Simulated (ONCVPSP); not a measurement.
**Pseudopotential generation for F: ONCV, LDA (Perdew-Wang 92)**

Task: generate the file, and judge it by its errors in other configurations, its logarithmic derivatives, its ghosts and its cutoff.

The numbers are computed with ONCVPSP 4.0.1.1 (patched build) (LDA (Perdew-Wang 92), scalar-relativistic, spin-unpolarised reference atom).

## (1) Starting point

Typed settings, in words:

```
element                 : fluorine (F, Z = 9)
type                    : optimised norm-conserving Vanderbilt (ONCV)
frozen core             : [He]
valence charge          : 7
reference configuration : 2s2 2p4 (charge +1)
partial waves           : 2s: rc 0.80 bohr, ncon 4, nbas 8, qcut 6.6 1/bohr, local; 2p: rc 1.80 bohr, ncon 5, nbas 10, qcut 8.9 1/bohr, 2 projectors, debl 1.2 Ha; d scattering state at 0.43 Ha: rc 1.60 bohr, ncon 4, nbas 8, qcut 6.4 1/bohr, 2 projectors, debl 3.3 Ha
local potential         : the s channel
core correction         : not asked for
```

The outer shells as boxes (Hund's rule for the drawing; the calculation is spin-unpolarised):

```
[He] core
2s [↑↓]
2p [↑↓][↑ ][↑ ]
```

The nodes and maxima of the atom's own shells, from an earlier all-electron run, set the scale for the radii.

All-electron outer shells of the reference configuration (LDA (PZ), scalar-relativistic, ld1.x):

| shell | level (eV) | outermost node (bohr) | outermost maximum (bohr) |
| --- | --- | --- | --- |
| 1s | -679.68 | – | 0.12 |
| 2s | -47.07 | 0.24 | 0.75 |
| 2p | -28.45 | – | 0.68 |

## (2) The generation run

The input, F.dat:

```
# ATOM AND REFERENCE CONFIGURATION
# atsym  z   nc   nv     iexc    psfile
  F 9.00    1    2  -001012      upf
#
#   n    l    f
    1    0    2.00
    2    0    2.00
    2    1    4.00
#
# PSEUDOPOTENTIAL AND OPTIMIZATION
# lmax
    2
#
#   l,   rc,      ep,       ncon, nbas, qcut
    0    0.80    0.00    4    8    6.60
    1    1.80    0.00    5   10    8.90
    2    1.60    0.43    4    8    6.40
#
# LOCAL POTENTIAL
# lloc, lpopt,  rc(5),   dvloc0
    0    5    0.80    0.00
#
# VANDERBILT-KLEINMAN-BYLANDER PROJECTORs
# l, nproj, debl
    0    0    1.40
    1    2    1.20
    2    2    3.30
#
# MODEL CORE CHARGE
# icmod, fcfact, rcfact
    0    0.00    0.00
#
# LOG DERIVATIVE ANALYSIS
# epsh1, epsh2, depsh
   -3.00    5.00    0.02
#
# OUTPUT GRID
# rlmax, drl
    6.00    0.01
#
# TEST CONFIGURATIONS
# ncnf
    4
# nvcnf
#   n    l    f
    2
    2    0    2.00
    2    1    5.00
#
    2
    2    0    2.00
    2    1    3.00
#
    2
    2    0    2.00
    2    1    2.00
#
    2
    2    0    1.00
    2    1    6.00
#
```

The run is started by

```bash
$ oncvpsp.x < F.dat > F.out
```

The output, F.out (without the consistency checks and plot data):

```text
ONCVPSP  (Optimized Norm-Conservinng Vanderbilt PSeudopotential)
scalar-relativistic version 4.0.1.1, modified

#   n    l    f        energy (Ha)
    1    0    2.00    -2.4977332E+01
    2    0    2.00    -1.7300328E+00
    2    1    4.00    -1.0458621E+00

Reference configufation results
  iterations    24
  all-electron total energy (Ha)   -9.84701333D+01

Begin loop to  construct optimized pseudo wave functions
and semi-local pseudopoentials for all angular momenta

Calculating optimized projector #   1

 for l=   0

    Fraction of norm inside rc  0.400003
    Optimizing pswf for qcut=   6.62 a_B^-1,  ecut=  21.91 Ha
    Residual kinetic energy error=  2.26D-02 Ha

    Energy error per electron        Cutoff
         Ha          eV             Ha
         0.01000     0.27211       32.51
         0.00100     0.02721      231.86
         0.00010     0.00272      279.42
         0.00001     0.00027      378.66

   Wellstate for l =  1  n =  3
     eigenvalue =   0.1541
     asymptotic potential =   0.6541
     half-point radius =  3.2972

Calculating optimized projector #   1

 for l=   1

    Fraction of norm inside rc  0.923292
    Optimizing pswf for qcut=   8.90 a_B^-1,  ecut=  39.62 Ha
    Residual kinetic energy error=  4.61D-07 Ha

    Energy error per electron        Cutoff
         Ha          eV             Ha
         0.01000     0.27211       22.02
         0.00100     0.02721       27.62
         0.00010     0.00272       32.14
         0.00001     0.00027       35.41

Calculating optimized projector #   2

 for l=   1

    Fraction of norm inside rc  0.136790
    Optimizing pswf for qcut=   8.90 a_B^-1,  ecut=  39.62 Ha
    Residual kinetic energy error=  1.16D-06 Ha

    Energy error per electron        Cutoff
         Ha          eV             Ha
         0.01000     0.27211       20.42
         0.00100     0.02721       27.01
         0.00010     0.00272       32.28
         0.00001     0.00027       36.12

   Wellstate for l =  2  n =  3
     eigenvalue =   0.4300
     asymptotic potential =   0.9300
     half-point radius =  3.0412

   Wellstate for l =  2  n =  5
     eigenvalue =   3.7300
     asymptotic potential =   4.2300
     half-point radius =  3.0732

Calculating optimized projector #   1

 for l=   2

    Fraction of norm inside rc  0.140439
    Optimizing pswf for qcut=   6.41 a_B^-1,  ecut=  20.52 Ha
    Residual kinetic energy error=  3.15D-05 Ha

    Energy error per electron        Cutoff
         Ha          eV             Ha
         0.01000     0.27211        6.95
         0.00100     0.02721       12.96
         0.00010     0.00272       18.08
         0.00001     0.00027       36.01

Calculating optimized projector #   2

 for l=   2

    Fraction of norm inside rc  0.139481
    Optimizing pswf for qcut=   6.41 a_B^-1,  ecut=  20.52 Ha
    Residual kinetic energy error=  2.11D-03 Ha

    Energy error per electron        Cutoff
         Ha          eV             Ha
         0.01000     0.27211       16.24
         0.00100     0.02721       22.51
         0.00010     0.00272       63.42
         0.00001     0.00027      110.85

Construct Vanderbilt / Kleinmman-Bylander projectors

B matrix Hermiticity error, ll=   1
   1   2    6.0194E-05

  Orthonormal projector coefficients -6.5500E+00 -1.4154E+00

B matrix Hermiticity error, ll=   2
   1   2   -7.1913E-05

  Orthonormal projector coefficients -6.3538E+00 -2.5182E+00

Pseudoatom total energy  -22.828457

Diagnostic tests using Vanderbilt-Kleinman-Bylander pseudopotentials
  1 or more projectors used as specified by nproj input data

   l    rcore       rmatch      e in        delta e   norm test  slope test

   0   0.8037126   0.8281151  -1.7300328  -0.0000339   0.9999981   1.0000814

   1   1.8023046   1.8570265  -1.0458621  -0.0000008   1.0000523   1.0000566
   1   1.8023046   1.8570265   0.1541379   0.0000050   1.0000761   1.0000761

   2   1.6086685   1.6575111   0.4300000   0.0000115   1.0000314   1.0000314
   2   1.6086685   1.6575111   3.7300000  -0.0000062   1.0002347   1.0002347

 Testing for bound ghosts
   n   l    E NL Schr. Eq   E Basis Diag.   E Cutoff

   2   1       -1.045863       -1.043319    154.17

   3   2       -0.062140        0.203087    132.11

 Testing for highly-localized positive-energy ghosts
       l    <radius>/rc     E Basis Diag.   E Cutoff

Test configuration 0

   n   l     f        eae           eps        diff
   1   0  2.0000  -24.97733168
   2   0  2.0000   -1.73003278   -1.73006670   -3.39D-05
   2   1  4.0000   -1.04586209   -1.04586290   -8.05D-07

    Total energies and differences
      AE_ref= -9.84701333D+01  AE_tst= -9.84701333D+01  dif=  0.00D+00
      PS_ref= -2.28284574D+01  PS_tst= -2.28284574D+01  dif=  2.13D-14
      PSP excitation error= -2.13D-14

Test configuration 1

   n   l     f        eae           eps        diff
   1   0  2.0000  -24.21580463
   2   0  2.0000   -1.08958287   -1.08731150    2.27D-03
   2   1  5.0000   -0.41509348   -0.41919340   -4.10D-03

    Total energies and differences
      AE_ref= -9.84701333D+01  AE_tst= -9.91888721D+01  dif= -7.19D-01
      PS_ref= -2.28284574D+01  PS_tst= -2.35502753D+01  dif= -7.22D-01
      PSP excitation error=  3.08D-03

Test configuration 2

   n   l     f        eae           eps        diff
   1   0  2.0000  -25.93603064
   2   0  2.0000   -2.48476370   -2.47929258    5.47D-03
   2   1  3.0000   -1.80514109   -1.78500462    2.01D-02

    Total energies and differences
      AE_ref= -9.84701333D+01  AE_tst= -9.70546157D+01  dif=  1.42D+00
      PS_ref= -2.28284574D+01  PS_tst= -2.14212533D+01  dif=  1.41D+00
      PSP excitation error=  8.31D-03

Test configuration 3

   n   l     f        eae           eps        diff
   1   0  2.0000  -27.07676834
   2   0  2.0000   -3.33555757   -3.31172522    2.38D-02
   2   1  2.0000   -2.67718527   -2.61267305    6.45D-02

    Total energies and differences
      AE_ref= -9.84701333D+01  AE_tst= -9.48224572D+01  dif=  3.65D+00
      PS_ref= -2.28284574D+01  PS_tst= -1.92289897D+01  dif=  3.60D+00
      PSP excitation error=  4.82D-02

Test configuration 4

   n   l     f        eae           eps        diff
   1   0  2.0000  -24.23519397
   2   0  1.0000   -1.10735892   -1.10649545    8.63D-04
   2   1  6.0000   -0.43007499   -0.43721051   -7.14D-03

    Total energies and differences
      AE_ref= -9.84701333D+01  AE_tst= -9.85129859D+01  dif= -4.29D-02
      PS_ref= -2.28284574D+01  PS_tst= -2.28815487D+01  dif= -5.31D-02
      PSP excitation error=  1.02D-02
```

Run time: 1.8 s. Hardware: 1 thread of Intel Xeon 6975P-C, shared host.

All-electron and pseudo partial waves u(r) = r·R(r), from the program's wave files:

| r (bohr) | 2p AE | 2p PS |
| --- | --- | --- |
| 0.090 | 0.1276 | 0.0415 |
| 0.180 | 0.3560 | 0.1583 |
| 0.270 | 0.5728 | 0.3294 |
| 0.360 | 0.7421 | 0.5256 |
| 0.450 | 0.8583 | 0.7159 |
| 0.540 | 0.9269 | 0.8739 |
| 0.630 | 0.9571 | 0.9827 |
| 0.720 | 0.9581 | 1.0362 |
| 0.810 | 0.9380 | 1.0390 |
| 0.900 | 0.9035 | 1.0024 |
| 0.990 | 0.8596 | 0.9407 |
| 1.080 | 0.8100 | 0.8674 |
| 1.170 | 0.7575 | 0.7925 |
| 1.260 | 0.7042 | 0.7222 |
| 1.350 | 0.6513 | 0.6589 |
| 1.440 | 0.5998 | 0.6022 |
| 1.530 | 0.5504 | 0.5509 |
| 1.620 | 0.5035 | 0.5036 |
| 1.710 | 0.4594 | 0.4594 |
| 1.800 | 0.4182 | 0.4181 |
| 1.890 | 0.3798 | 0.3798 |
| 1.980 | 0.3443 | 0.3443 |
| 2.070 | 0.3116 | 0.3116 |
| 2.160 | 0.2816 | 0.2816 |
| 2.250 | 0.2541 | 0.2541 |
| 2.340 | 0.2290 | 0.2290 |

## (3) The configuration tests of the same run

The tests as a table, with energies relative to 2s2 2p4.

```csv
valence configuration,charge,ΔE all-electron (eV),error AE − PS (meV)
2s2 2p5,0,-19.558,+84
2s2 2p3,+2,38.518,+226
2s2 2p2,+3,99.258,+1312
2s1 2p6,0,-1.167,+278
```

## (4) Scattering by logarithmic derivatives

Taken from the files of the generation run. The phase is arctan(r·R′/R) of the radial function R, unwrapped, with energies in Ha. A pole is an energy at which the radial function vanishes at the test radius. The pseudo phase is shifted by a multiple of π to meet the all-electron one at the reference energy. Levels narrower than the energy grid can be missing from the poles. The last column is the largest difference on the grid between −0.5 and +0.5 Ha.

| channel | radius (bohr) | reference (Ha) | poles AE | poles PS | window around the reference with phases within 0.05 rad (Ha) | largest difference near zero (rad) |
| --- | --- | --- | --- | --- | --- | --- |
| s | 0.81 | -1.73 | none | 4.84 | the whole range | 0.006 |
| p | 1.82 | -1.05 | -0.81, 3.82 | -0.81, 3.87 | the whole range | 0.000 |
| d | 1.63 | 0.43 | 3.48 | 3.48 | the whole range | 0.000 |

Phases (rad) along the scan:

| E (Ha) | s AE | s PS | p AE | p PS |
| --- | --- | --- | --- | --- |
| -2.98 | -0.469 | -0.474 | 1.228 | 1.229 |
| -2.54 | -0.631 | -0.633 | 1.169 | 1.169 |
| -2.10 | -0.771 | -0.772 | 1.061 | 1.061 |
| -1.66 | -0.890 | -0.890 | 0.771 | 0.771 |
| -1.22 | -0.990 | -0.991 | -0.686 | -0.686 |
| -0.78 | -1.074 | -1.075 | -1.594 | -1.594 |
| -0.34 | -1.144 | -1.147 | -1.865 | -1.865 |
| 0.10 | -1.204 | -1.208 | -2.134 | -2.134 |
| 0.54 | -1.255 | -1.261 | -2.655 | -2.655 |
| 0.98 | -1.299 | -1.308 | -3.571 | -3.570 |
| 1.42 | -1.337 | -1.348 | -4.143 | -4.141 |
| 1.86 | -1.371 | -1.385 | -4.385 | -4.383 |
| 2.30 | -1.402 | -1.418 | -4.511 | -4.509 |
| 2.74 | -1.429 | -1.448 | -4.590 | -4.588 |
| 3.18 | -1.454 | -1.476 | -4.647 | -4.644 |
| 3.62 | -1.477 | -1.503 | -4.694 | -4.689 |
| 4.06 | -1.498 | -1.528 | -4.735 | -4.729 |
| 4.50 | -1.517 | -1.552 | -4.777 | -4.768 |
| 4.94 | -1.536 | -1.576 | -4.824 | -4.809 |

## (5) Plane-wave cutoff and ghosts

From the same output: the cutoffs (Ha) at which the residual kinetic energy of the hardest occupied pseudo-wave falls to 1 and 0.1 mHa per electron are 232 Ha and 279 Ha.

The program's own ghost test: no bound ghost flagged; no localised positive-energy state flagged.

Cutoff (Ha) at which the first wave of each channel reaches a given error (Ha per electron):

| error | s | p | d |
| --- | --- | --- | --- |
| 1.0e-02 | 32.5 | 22.0 | 7.0 |
| 3.2e-03 | 129.7 | 25.1 | 10.2 |
| 1.0e-03 | 231.9 | 27.6 | 13.0 |
| 3.2e-04 | 259.6 | 29.8 | 15.5 |
| 1.0e-04 | 279.4 | 32.1 | 18.1 |
| 3.2e-05 | 302.8 | 33.8 | 20.7 |
| 1.0e-05 | 378.7 | 35.4 | 36.0 |

## (6) Outcome

| quantity | value |
| --- | --- |
| cutoffs for 1 and 0.1 mHa per electron, occupied waves | 232 Ha and 279 Ha |
| bound ghosts | none found |
| GHOST(+) flags | none at low energy |
| largest test error (AE − PS) | +1312 meV, for 2s2 2p2 |
| largest phase difference near zero energy, channels read | 0.006 rad |

What this shows: By total energies transferability is poor: the largest error is 1312 meV on 99.3 eV, for 2s2 2p2. That test lies far up in energy; among those under 40 eV, nearer to bonding, the largest error is 278 meV. It counts as very hard, with 232 Ha needed at the looser tolerance. At the looser tolerance the 2s wave is the slowest; 2p needs 28 Ha. The program's ghost test flags no bound state. Near zero energy the phases of the channels with partial waves agree within 0.006 rad. These are tests on the free atom; a crystal test is still owed.
